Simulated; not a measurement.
**In started on a Ti site and In started on a Ti site in perovskite CaTiO3, 40 atoms, charge 0**

Aim: let the atoms about the defect relax, then read the frontier levels by PBEsol and r²SCAN.

Method: density functional theory, PAW datasets, plane waves.

## Step 1: Starting point

40 atoms (8 Ca, 2 In, 6 Ti, 24 O); a = 7.683 Å, b = 7.683 Å, c = 7.683 Å, α = 90.00°, β = 90.00°, γ = 90.00°. All atoms were shaken off their sites by about 0.02 Å along each axis. Defect site 1: (0.250, 0.250, 0.250). Defect site 2: (0.250, 0.250, 0.750).

Steps to follow: (2) PBEsol relaxation at the single k point (¼, ¼, ¼), on 8 threads of Arm Neoverse-V2; (3) r²SCAN single point at the single k point (¼, ¼, ¼), on 8 threads of Arm Neoverse-V2.

## Step 2: PBEsol relaxation in the fixed cell

File in.yaml:

```yaml
crystal:
  lattice:
    - [7.682614, 0.000000, 0.000000]
    - [0.000000, 7.682614, 0.000000]
    - [0.000000, 0.000000, 7.682614]
  atoms:
    - { symbol: Ca, position: [0.997698, 0.002456, 0.002402] }
    - { symbol: Ca, position: [0.999513, 0.999475, 0.499931] }
    - { symbol: Ca, position: [0.996303, 0.499812, 0.998110] }
    - { symbol: Ca, position: [0.000972, 0.496853, 0.497504] }
    - { symbol: Ca, position: [0.500729, 0.001467, 0.995979] }
    - { symbol: Ca, position: [0.502521, 0.002518, 0.496476] }
    - { symbol: Ca, position: [0.496551, 0.501195, 0.996019] }
    - { symbol: Ca, position: [0.497785, 0.501452, 0.499102] }
    - { symbol: In, position: [0.250143, 0.251716, 0.247222] }
    - { symbol: In, position: [0.247201, 0.254008, 0.745536] }
    - { symbol: Ti, position: [0.252222, 0.750517, 0.247971] }
    - { symbol: Ti, position: [0.248918, 0.748210, 0.747063] }
    - { symbol: Ti, position: [0.750193, 0.251432, 0.247885] }
    - { symbol: Ti, position: [0.748524, 0.248274, 0.750741] }
    - { symbol: Ti, position: [0.755000, 0.749949, 0.246802] }
    - { symbol: Ti, position: [0.748095, 0.751271, 0.756213] }
    - { symbol: O, position: [0.251517, 0.250817, 0.998135] }
    - { symbol: O, position: [0.250473, 0.249981, 0.498346] }
    - { symbol: O, position: [0.249510, 0.749761, 0.001117] }
    - { symbol: O, position: [0.248482, 0.751246, 0.499966] }
    - { symbol: O, position: [0.745515, 0.243155, 0.998581] }
    - { symbol: O, position: [0.748254, 0.250143, 0.499064] }
    - { symbol: O, position: [0.751022, 0.749329, 0.000271] }
    - { symbol: O, position: [0.755228, 0.746208, 0.502888] }
    - { symbol: O, position: [0.000264, 0.254564, 0.251231] }
    - { symbol: O, position: [0.001623, 0.249628, 0.751699] }
    - { symbol: O, position: [0.002516, 0.748801, 0.252036] }
    - { symbol: O, position: [0.999657, 0.755158, 0.747013] }
    - { symbol: O, position: [0.499865, 0.248893, 0.254583] }
    - { symbol: O, position: [0.500298, 0.247845, 0.751106] }
    - { symbol: O, position: [0.497143, 0.748238, 0.249799] }
    - { symbol: O, position: [0.500520, 0.747358, 0.749110] }
    - { symbol: O, position: [0.249868, 0.001563, 0.252383] }
    - { symbol: O, position: [0.256078, 0.001143, 0.746590] }
    - { symbol: O, position: [0.250745, 0.501673, 0.246737] }
    - { symbol: O, position: [0.250647, 0.503837, 0.751121] }
    - { symbol: O, position: [0.752107, 0.000685, 0.251458] }
    - { symbol: O, position: [0.747610, 0.000818, 0.752244] }
    - { symbol: O, position: [0.755523, 0.497718, 0.248136] }
    - { symbol: O, position: [0.753671, 0.499489, 0.745598] }
  symmetry: { detect: false }
kpoints:
  mp_grid: { grid: [1, 1, 1], shift: [0.25, 0.25, 0.25] }
hamiltonian:
  xc: pbesol
scf:
  occupations: { method: fermi_dirac, width: 0.01 }
relax:
  f_tol: 0.03
  max_steps: 80
  escape_saddle: false
  adjacent_minimum: "off"
output:
  forces: true
  eigenvalues: true
  populations: true
```

Command:

```sh
> dft run in.yaml --threads 8 --pin off --max-ram 13300MiB --runs-dir r --events-out ev --progress --plain
```

The program printed:

```text
Pseudopotentials: kind: paw
Functional definition: PBEsol
  exchange = pbesol_x
  correlation = pbesol_c
Crystal: 40 atoms, lattice volume = 453.448 Å³
Basis set: ecut = 420 eV, 8829 PW (Γ), exchange–correlation on 108×108×108 points (8 copies of the dense FFT grid, shifted against one another)
Bands: 201, of which v1, the nominal top of the filled ones, is band 161 counted from 1 (160 counted from 0)
Symmetry: 1 space group operations
k-points: 1
Non-local potential: Ca, projectors of the file, l = 0: 3, l = 1: 2, l = 2: 2
Non-local potential: In, projectors of the file, l = 0: 2, l = 1: 2, l = 2: 2, l = 3: 2
Non-local potential: Ti, projectors of the file, l = 0: 3, l = 1: 2, l = 2: 3, l = 3: 1
Non-local potential: O, projectors of the file, l = 0: 2, l = 1: 2, l = 2: 1
PAW form: soft (Blöchl's): semilocal exchange-correlation on the pseudo side does not see the compensation charge
PAW frozen core: Ca, regenerated for the run's functional, and the local potential with it (the file was generated under x = pbe(κ = 0.804, μ = 0.2195149727645171), c = pbe(β = 0.06672455060314922))
PAW frozen core: In, regenerated for the run's functional, and the local potential with it (the file was generated under x = pbe(κ = 0.804, μ = 0.2195149727645171), c = pbe(β = 0.06672455060314922))
PAW frozen core: Ti, regenerated for the run's functional, and the local potential with it (the file was generated under x = pbe(κ = 0.804, μ = 0.2195149727645171), c = pbe(β = 0.06672455060314922))
PAW frozen core: O, regenerated for the run's functional, and the local potential with it (the file was generated under x = pbe(κ = 0.804, μ = 0.2195149727645171), c = pbe(β = 0.06672455060314922))
PAW one-centre angular grid: Ca, 110 points (default); XC on 64 Gauss nodes
PAW one-centre angular grid: In, 590 points (default); XC on 64 Gauss nodes
PAW one-centre angular grid: Ti, 590 points (default); XC on 64 Gauss nodes
PAW one-centre angular grid: O, 110 points (default); XC on 64 Gauss nodes
Initial density: superposition of atomic densities (neutral atoms: chi_scale 0, normalization atom), corrected by the library's trained network
Initial wavefunctions: pseudopotential atomic-orbital guess
Functional: x = pbesol(κ = 0.804, μ = 0.12345679012345678), c = pbesol(β = 0.046)
SCF iter   1: F=—  HF=-53752.347542 eV  |F-HF|=—  |Δ(HF+E_count)|=         —  Δρ=2.56e-2  dr2=4.07e0  ethr=1.77e-3  ⟨swp⟩=6.0  Hψ=845  notcnv=0  defer=19
preconditioner: auto → Resta (q_TF=auto, 2.577 Å⁻¹)  ε∞=5.1  [insulator: Δε(μ)=0.597 eV  Ē_g=13.758 eV  σ=0.010 eV  W_gap=1.00  n_scr=122 (ndim 8)  ℏωp=28.0 eV  f_vac=0.000  D(μ)=0.00/eV (n_scr^D=0)  ε∞_Penn≈5.1]
SCF iter   2: F=—  HF=-53751.582452 eV  |F-HF|=—  |Δ(HF+E_count)|=   7.65e-1  Δρ=7.95e-3  dr2=6.47e-1  ethr=1.26e-3  ⟨swp⟩=3.0  Hψ=343  notcnv=0  defer=35
SCF iter   3: F=—  HF=-53751.448412 eV  |F-HF|=—  |Δ(HF+E_count)|=   1.34e-1  Δρ=3.66e-3  dr2=8.16e-2  ethr=2.01e-4  ⟨swp⟩=3.0  Hψ=227  notcnv=0  defer=35
SCF iter   4: F=—  HF=-53751.429659 eV  |F-HF|=—  |Δ(HF+E_count)|=   1.88e-2  Δρ=2.13e-3  dr2=1.04e-2  ethr=2.53e-5  ⟨swp⟩=4.0  Hψ=348  notcnv=0  defer=33
SCF iter   5: F=—  HF=-53751.429277 eV  |F-HF|=—  |Δ(HF+E_count)|=   3.82e-4  Δρ=1.21e-3  dr2=1.19e-2  ethr=3.23e-6  ⟨swp⟩=2.0  Hψ=280  notcnv=0  defer=33
SCF iter   6: F=—  HF=-53751.429842 eV  |F-HF|=—  |Δ(HF+E_count)|=   5.65e-4  Δρ=2.51e-3  dr2=4.11e-2  ethr=3.23e-6  ⟨swp⟩=2.0  Hψ=205  notcnv=0  defer=33  recentre
SCF iter   7: F=—  HF=-53751.428797 eV  |F-HF|=—  |Δ(HF+E_count)|=   1.04e-3  Δρ=7.88e-4  dr2=4.32e-3  ethr=3.23e-6  ⟨swp⟩=2.0  Hψ=171  notcnv=0  defer=33
SCF iter   8: F=—  HF=-53751.428604 eV  |F-HF|=—  |Δ(HF+E_count)|=   1.93e-4  Δρ=3.64e-4  dr2=8.74e-4  ethr=1.34e-6  ⟨swp⟩=1.0  Hψ=168  notcnv=0  defer=33
SCF iter   9: F=-53751.428557 eV  HF=-53751.428558 eV  |F-HF|=1.65e-6  |Δ(HF+E_count)|=   4.51e-5  Δρ=2.59e-5  dr2=2.88e-6  ethr=6.99e-9  ⟨swp⟩=17.0  Hψ=1192  notcnv=0
SCF 1 converged in 9 iterations: F = -53751.428557 eV  dr2 = 2.88e-6
relax step   1: F+E_penalty+E_count = -53751.42855682 eV  Δ(F+E_penalty+E_count) = +0.000e0 eV  max|allowed force component| = 4.603e0 eV/Å  Δτ_max = 0.0000 Å  (9 SCF iters, dr2 threshold 2.25e-5 eV, accepted)
[... from here on, the SCF cycles and remarks between the steps are left out ...]
relax step   2: F+E_penalty+E_count = -53752.82433609 eV  Δ(F+E_penalty+E_count) = -1.396e0 eV  max|allowed force component| = 1.247e0 eV/Å  Δτ_max = 0.1521 Å  (8 SCF iters, dr2 threshold 1.00e-4 eV, accepted)
relax step   3: F+E_penalty+E_count = -53753.47115291 eV  Δ(F+E_penalty+E_count) = -6.468e-1 eV  max|allowed force component| = 8.820e-1 eV/Å  Δτ_max = 0.2000 Å  (7 SCF iters, dr2 threshold 9.72e-5 eV, accepted)
relax step   4: F+E_penalty+E_count = -53754.39098306 eV  Δ(F+E_penalty+E_count) = -9.198e-1 eV  max|allowed force component| = 9.668e-1 eV/Å  Δτ_max = 0.1956 Å  (6 SCF iters, dr2 threshold 5.71e-5 eV, accepted)
relax step   5: F+E_penalty+E_count = -53755.54651272 eV  Δ(F+E_penalty+E_count) = -1.156e0 eV  max|allowed force component| = 1.170e0 eV/Å  Δτ_max = 0.1958 Å  (6 SCF iters, dr2 threshold 1.00e-4 eV, accepted)
relax step   6: F+E_penalty+E_count = -53756.86518141 eV  Δ(F+E_penalty+E_count) = -1.319e0 eV  max|allowed force component| = 7.158e-1 eV/Å  Δτ_max = 0.1948 Å  (8 SCF iters, dr2 threshold 1.00e-4 eV, accepted)
relax step   7: F+E_penalty+E_count = -53757.69753410 eV  Δ(F+E_penalty+E_count) = -8.324e-1 eV  max|allowed force component| = 3.258e-1 eV/Å  Δτ_max = 0.2000 Å  (8 SCF iters, dr2 threshold 1.00e-4 eV, accepted)
relax step   8: F+E_penalty+E_count = -53757.83203531 eV  Δ(F+E_penalty+E_count) = -1.345e-1 eV  max|allowed force component| = 7.525e-1 eV/Å  Δτ_max = 0.1951 Å  (8 SCF iters, dr2 threshold 2.20e-5 eV, accepted)
relax step   9: F+E_penalty+E_count = -53758.21775678 eV  Δ(F+E_penalty+E_count) = -3.857e-1 eV  max|allowed force component| = 1.785e-1 eV/Å  Δτ_max = 0.2000 Å  (8 SCF iters, dr2 threshold 1.00e-4 eV, accepted)
relax step  10: F+E_penalty+E_count = -53758.22215437 eV  Δ(F+E_penalty+E_count) = -4.398e-3 eV  max|allowed force component| = 1.264e-1 eV/Å  Δτ_max = 0.0376 Å  (8 SCF iters, dr2 threshold 1.99e-6 eV, accepted)
relax step  11: F+E_penalty+E_count = -53758.23157524 eV  Δ(F+E_penalty+E_count) = -9.421e-3 eV  max|allowed force component| = 5.859e-2 eV/Å  Δτ_max = 0.0234 Å  (8 SCF iters, dr2 threshold 9.99e-7 eV, accepted)
relax step  12: F+E_penalty+E_count = -53758.23372288 eV  Δ(F+E_penalty+E_count) = -2.148e-3 eV  max|allowed force component| = 6.143e-2 eV/Å  Δτ_max = 0.0200 Å  (9 SCF iters, accepted)
relax step  13: F+E_penalty+E_count = -53758.23554772 eV  Δ(F+E_penalty+E_count) = -1.825e-3 eV  max|allowed force component| = 5.738e-2 eV/Å  Δτ_max = 0.0218 Å  (9 SCF iters, accepted)
relax step  14: F+E_penalty+E_count = -53758.23740820 eV  Δ(F+E_penalty+E_count) = -1.860e-3 eV  max|allowed force component| = 4.832e-2 eV/Å  Δτ_max = 0.0178 Å  (7 SCF iters, dr2 threshold 2.87e-6 eV, accepted)
relax step  15: F+E_penalty+E_count = -53758.23917414 eV  Δ(F+E_penalty+E_count) = -1.766e-3 eV  max|allowed force component| = 3.600e-2 eV/Å  Δτ_max = 0.0172 Å  (7 SCF iters, dr2 threshold 1.66e-6 eV, accepted)
relax step  16: F+E_penalty+E_count = -53758.23664116 eV  Δ(F+E_penalty+E_count) = +2.533e-3 eV  max|allowed force component| = 1.340e-1 eV/Å  Δτ_max = 0.0437 Å  (8 SCF iters, rejected (line search))
relax step  17: F+E_penalty+E_count = -53758.24059962 eV  Δ(F+E_penalty+E_count) = -1.425e-3 eV  max|allowed force component| = 5.079e-2 eV/Å  Δτ_max = 0.0214 Å  (9 SCF iters, accepted)
relax step  18: F+E_penalty+E_count = -53758.23228728 eV  Δ(F+E_penalty+E_count) = +8.312e-3 eV  max|allowed force component| = 2.099e-1 eV/Å  Δτ_max = 0.0397 Å  (8 SCF iters, dr2 threshold 1.43e-6 eV, rejected (line search))
relax step  19: F+E_penalty+E_count = -53758.24147057 eV  Δ(F+E_penalty+E_count) = -8.710e-4 eV  max|allowed force component| = 2.931e-2 eV/Å  Δτ_max = 0.0194 Å  (8 SCF iters, accepted)
SCF converged after 8 iterations
Free energy (F): -53758.241471 eV
Harris-Foulkes:  -53758.241471 eV  (|F-HF|=4.78e-8)
Internal energy: -53758.231715 eV  (E = F + TS)
E sigma→0 (E₀):  -53758.236593 eV
Entropy (-TS):   -0.009756 eV (-0.244 meV/atom)
Fermi energy:    8.828353 eV
--- Per-component energies (eV) ---
  E_band       = -1757.350432
  E_kinetic    = 8579.057970
  E_local      = -19148.959072  (includes V_loc(G=0)·N_el)
  E_nonlocal   = 2444.514994
  E_hartree    = 6966.136525
  E_xc         = -3866.263456
  E_vxc        = -4568.460908  (∫ρ·V_xc dr)
  E_paw        = -24649.249590  (= ΣΔE_a)
  E_vpaw       = -2995.834715  (= ΣTr[D̂ρ^β])
  E_aug_tail   = 0.059138  (compensation charges beyond the density's cutoff)
  E_ewald      = -24086.633600
  E_core_change = 3.105375  (= ΣΔE_core)
  E_smearing   = -0.009756  (= −TS)
  E_closure    = -0.000000  (closes the sum)
  Σ components = -53758.241471   (vs F -53758.241471, Δ=0.00e0)
--- Forces (eV/Å), atoms counted from 1 ---
  atom   1  Ca     0.00921730     0.01469316     0.00412457
  atom   2  Ca     0.00720871    -0.00499804    -0.01270019
  atom   3  Ca     0.00711233    -0.00442984     0.00957147
  atom   4  Ca    -0.00137034     0.00662414    -0.00633586
  atom   5  Ca    -0.00711907     0.00604545    -0.00189687
  atom   6  Ca     0.00275665    -0.02331434    -0.00274506
  atom   7  Ca    -0.00438681     0.00144102    -0.01513747
  atom   8  Ca    -0.00005192     0.02638116     0.00649020
  atom   9  In    -0.02602593    -0.01370546    -0.01762596
  atom  10  In     0.00483980     0.00017185    -0.01580833
  atom  11  Ti    -0.00653647     0.00170242     0.01896633
  atom  12  Ti     0.00672898    -0.00937906    -0.02411713
  atom  13  Ti     0.01400616     0.00175734    -0.00833289
  atom  14  Ti    -0.00222871     0.00770757    -0.00516766
  atom  15  Ti     0.00504635     0.00790330     0.01836131
  atom  16  Ti    -0.02336147    -0.01020147    -0.01689992
  atom  17  O      0.00263474    -0.00277190     0.01690268
  atom  18  O      0.01466347     0.00458679     0.01096774
  atom  19  O     -0.00456175     0.00011127    -0.01140963
  atom  20  O      0.00148584     0.00439047     0.01559604
  atom  21  O     -0.00055638     0.00195095     0.01712745
  atom  22  O     -0.00890920    -0.00374733    -0.00250054
  atom  23  O      0.00718116     0.00099163    -0.00333791
  atom  24  O      0.00412387    -0.00127183     0.01150633
  atom  25  O     -0.01668953    -0.00386866     0.00133323
  atom  26  O     -0.00170308    -0.00070026    -0.00506536
  atom  27  O      0.00010819    -0.00604897    -0.00210409
  atom  28  O      0.01092942     0.00237609     0.00411136
  atom  29  O      0.00930772     0.00108070    -0.00565998
  atom  30  O     -0.00466153    -0.00085341    -0.00001733
  atom  31  O     -0.00786404    -0.00173717    -0.00162206
  atom  32  O     -0.00508022    -0.00085214     0.01381236
  atom  33  O     -0.00252111     0.00622814     0.00306134
  atom  34  O     -0.00511679     0.00213650     0.00400401
  atom  35  O      0.00689087    -0.00271745     0.00287592
  atom  36  O     -0.00333784     0.00643697     0.00091171
  atom  37  O      0.00175216     0.01460354     0.00146866
  atom  38  O      0.00606017     0.00193823    -0.00028262
  atom  39  O      0.00938843    -0.02930616     0.00058789
  atom  40  O      0.00058102    -0.00130773    -0.00304946
  max |Σ_I F_I| component: 5.89e-5 eV/Å
--- Band table (eV) ---
  k-point 0: bands = [... 149 lower levels ..., "8.2604", "8.2947", "8.3462", "8.4169", "8.4510", "8.4820", "8.5517", "8.6041", "8.6275", "8.6415", "8.6767", "8.8019", "8.8548", "11.8470", "11.8877", "12.2502", "12.2663", "12.4551", "12.6020", "12.6411", "12.6786", "12.7722", "12.8435", "12.9020", ... 28 higher levels ...]
--- Relaxed structure (19 steps of the walk, 17 accepted, 0 SCFs on fresh bases) ---
  F+E_penalty+E_count = -53758.24147057 eV   max|allowed force component| = 2.931e-2 eV/Å
  atoms:
    - { symbol: Ca, position: [0.9919305591759703, 0.006905134949626398, 0.019733766981336692] }
    - { symbol: Ca, position: [0.994482491186134, 1.0257915183919082, 0.5175713386704897] }
[... 2 atoms left out ...]
    - { symbol: Ca, position: [0.5051175991319085, -0.029466084604315077, 0.9742325772236882] }
[... 1 atom left out ...]
    - { symbol: Ca, position: [0.5053576746986858, 0.47781462450155876, 0.9801815684813995] }
[... 1 atom left out ...]
    - { symbol: In, position: [0.25116278674549514, 0.24951729961348645, 0.2501650948282002] }
    - { symbol: In, position: [0.25021199166905944, 0.2541227857100974, 0.750583205029677] }
[... 6 atoms left out ...]
    - { symbol: O, position: [0.3316214899094742, 0.20496437343697588, 1.0009566409590138] }
[... 8 atoms left out ...]
    - { symbol: O, position: [-0.01575222049538886, 0.1869096345002434, 0.7852030976169612] }
[... 3 atoms left out ...]
    - { symbol: O, position: [0.5159597117403578, 0.3239028155595779, 0.7099213199709813] }
[... 4 atoms left out ...]
    - { symbol: O, position: [0.3103345736945381, 0.5155787107019563, 0.2055598457058055] }
[... 5 atoms left out; the next input holds them all, rounded ...]
--- Löwdin populations: 40 sites ---
  site symbol       q [e]
     0     Ca      8.2654
     1     Ca      8.2654
     2     Ca      8.2746
     3     Ca      8.2768
     4     Ca      8.2764
     5     Ca      8.2744
     6     Ca      8.2641
     7     Ca      8.2655
     8     In     12.0533
     9     In     12.0464
    10     Ti     10.7904
    11     Ti     10.7879
    12     Ti     10.7763
    13     Ti     10.7756
    14     Ti     10.8050
    15     Ti     10.8043
    16      O      6.8421
    17      O      6.8564
    18      O      6.8375
    19      O      6.8393
    20      O      6.8179
    21      O      6.8054
    22      O      6.8654
    23      O      6.8580
    24      O      6.8424
    25      O      6.8517
    26      O      6.8574
    27      O      6.8559
    28      O      6.8131
    29      O      6.8335
    30      O      6.8419
    31      O      6.8433
    32      O      6.8541
    33      O      6.8374
    34      O      6.8483
    35      O      6.8283
    36      O      6.8387
    37      O      6.8361
    38      O      6.8567
    39      O      6.8390
  spilling = 0.008691 (of n_electrons = 322.000000)
```

Wall time 56 s (8 threads of Arm Neoverse-V2, shared host); peak memory 0.93 GiB.

Recorded steps of the relaxation:

```
accepted step  energy change (eV)  largest force component (eV/Å)  SCF cycles
            1               0.000                           4.603           9
            2              -1.396                           1.247           8
            3              -2.043                           0.882           7
            4              -2.962                           0.967           6
            5              -4.118                           1.170           6
            6              -5.437                           0.716           8
            7              -6.269                           0.326           8
            8              -6.403                           0.752           8
            9              -6.789                           0.179           8
           10              -6.794                           0.126           8
           11              -6.803                           0.059           8
           12              -6.805                           0.061           9
           13              -6.807                           0.057           9
           14              -6.809                           0.048           7
           15              -6.811                           0.036           7
           16              -6.812                           0.051           9
           17              -6.813                           0.029           8
```

Largest shifts, less the median shift:

```
atom  shift (Å)      dx      dy      dz
 O17      0.720   0.630  -0.348   0.027
 O18      0.700  -0.536   0.449   0.019
 O30      0.679   0.135   0.589  -0.311
 O25      0.610  -0.071   0.171  -0.581
 O29      0.602   0.152  -0.252   0.525
 O36      0.592  -0.379   0.105   0.442
 O35      0.576   0.472   0.111  -0.311
 O33      0.565  -0.288  -0.127   0.469
```

Neighbours of the placed atom In9, before and after:

```
atom  before (Å)  after (Å)  own shift (Å)
 O17       1.914      2.041          0.709
 O18       1.929      2.048          0.708
 O25       1.920      2.104          0.616
 O33       1.922      2.116          0.568
 O35       1.920      2.122          0.567
 O29       1.919      2.138          0.596
 Ca8       3.323      3.150          0.281
 Ca1       3.312      3.252          0.144
```

Some levels are filled in part, so no gap can be read from this run.

[end of part 1 of 2]
